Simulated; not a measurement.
C₂H₄FNSi, SMILES FC1C=N[SiH2]1: vertical energies of changing the electron count, run with the Python package of the program (0.2.0).

Script `c2h4fnsi_ip.py`:
```python
"""Vertical ionisation energy of C2H4FNSi."""

import logging
import sys

import dft as az

logging.basicConfig(stream=sys.stdout, format="[%(levelname)s] %(message)s")
log = logging.getLogger("run")
log.setLevel(logging.INFO)


def energy_of(molecule, charge=0, unpaired=0):
    calc = (
        molecule.calculation()
        .basis(gaussian="6-31G*")
        .functional("pbe", dispersion="d4")
    )
    if charge:
        calc = calc.charge(charge)
    if unpaired:
        calc = calc.spin("collinear", total=unpaired)
    report = calc.run().report
    if report["published_state_doubts"]:
        print("  doubts:", report["published_state_doubts"])
    return report["free_energy_ev"]

geometry_ang = [
    ("F", [-1.415, 0.9226, 0.8878]),
    ("C", [-0.5011, 0.715, -0.0353]),
    ("C", [0.8358, 0.55, 0.6398]),
    ("N", [1.3076, -0.641, 0.3453]),
    ("Si", [-0.2209, -1.0452, -0.5406]),
    ("H", [-0.4771, 1.4646, -0.8484]),
    ("H", [1.4067, 1.324, 1.2483]),
    ("H", [0.1327, -1.2682, -1.9576]),
    ("H", [-0.9803, -2.0679, 0.2435]),
]
geometry = az.Crystal.molecule()
for symbol, xyz in geometry_ang:
    geometry = geometry.atom(symbol, xyz)

# delta-SCF style differences, no relaxation
parent = energy_of(geometry, 0, 0)
cation = energy_of(geometry, 1, 1)
log.info(f"E(N)   = {parent:.5f} eV")
log.info(f"E(N-1) = {cation:.5f} eV  (1 unpaired)")
log.info(f"vertical ionisation energy {cation - parent:.3f} eV")
```

What does it cost to change the electron count at this fixed geometry?

At this unrelaxed geometry removing an electron costs 8.99 eV.

The run itself:

```console
$ python c2h4fnsi_ip.py
[INFO] E(N)   = -14210.05427 eV
[INFO] E(N-1) = -14201.06791 eV  (1 unpaired)
[INFO] vertical ionisation energy 8.986 eV
```

What to keep in mind:
- Total energies depend on the basis set; only differences at equal settings carry meaning.
- The geometry is a force-field or estimated start, not a minimum of this method, and the basis set is short of its limit. All parts are taken at fixed geometry, without zero-point energy. At an unrelaxed start these energies can be a whole eV from those at the minimum, and a small affinity can change sign.
- Run time: 5.8 s on 1 thread of Intel(R) Xeon(R) Processor @ 2.30GHz (shared host), peak memory 0.24 GiB.
